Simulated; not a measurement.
# HfAu2: a relaxation

Wanted: a converged relaxation for HfAu2, and a check of what comes out. The structure is shown as the input types it.

Computed with an electronic-structure code (DFT, PBE, PAW with the program's default frozen-core files, scalar-relativistic, unless a step's input says otherwise).

1 further run of the same task is left out (it didn't finish).

**1. The structure to begin with**

It takes space group I4/mmm (No. 139, tetragonal). The conventional cell has a = 3.546 Å, b = 3.546 Å, c = 8.713 Å, α = 90.00°, β = 90.00°, γ = 90.00°. Around Hf (site symmetry 4/mmm) lie 10 Au at 2.90 Å. Au (site symmetry 4mm) is surrounded by 5 Au at 2.89 to 2.92 Å and 5 Hf at 2.90 Å.

Coordinates:

```
CELL_PARAMETERS angstrom
-1.77286 1.77286 4.35630
1.77286 -1.77286 4.35630
1.77286 1.77286 -4.35630
ATOMIC_POSITIONS crystal
Hf 0.00000 0.00000 0.00000
Au 0.66735 0.66735 0.00000
Au 0.33265 0.33265 0.00000
```

**2. The calculation**

Contents of input.yaml:

```yaml
crystal:
  lattice:
    - [-1.7728551521, 1.7728551521, 4.3562978591]
    - [1.7728551521, -1.7728551521, 4.3562978591]
    - [1.7728551521, 1.7728551521, -4.3562978591]
  atoms:
    - { symbol: Hf, position: [0.0, 0.0, 0.0] }
    - { symbol: Au, position: [0.66735012, 0.66735012, 0.0] }
    - { symbol: Au, position: [0.33264988, 0.33264988, 0.0] }
kpoints:
  mp_grid: { grid: [14, 13, 15] }
scf:
  occupations: { method: fermi_dirac, width: 0.05 }
  max_iter: 100
hamiltonian:
  xc: pbe
  pseudopotentials: { kind: paw }
output:
  forces: true
  stress: true
relax:
  f_tol: 0.005
  max_steps: 50
  cell: {}
```

On the command line:

```bash
$ dft run input.yaml --threads 2 --pin off --max-ram 6144MiB --backend cpu --events-out ev --progress --plain --runs-dir out
```

**Question.** How will this run end, and is anything wrong with its input?

The run converged and reported no error, with warnings (symmetry narrowed by mesh). Its log warns: «crystal.symmetry: narrowed to the stabiliser of the k-point mesh — unitary ops 16 → 2; excluded 14 operations that carry a point of the 14×13×15 mesh (shift [0, 0 ...»

The suspect setting: kpoints.mp_grid.grid is [14, 13, 15]. The risk: uneven k-mesh. It still converged here, which does not make the setting sound.

To check: set kpoints.mp_grid.grid to [14, 14, 14].

Time and hardware: of two timed runs behind this (inputs of 3 atoms), the shorter needed 80 s of wall time and the longer 5.9 min, on 2 threads of Arm Neoverse V2. The hosts were shared, and the program was a development build.
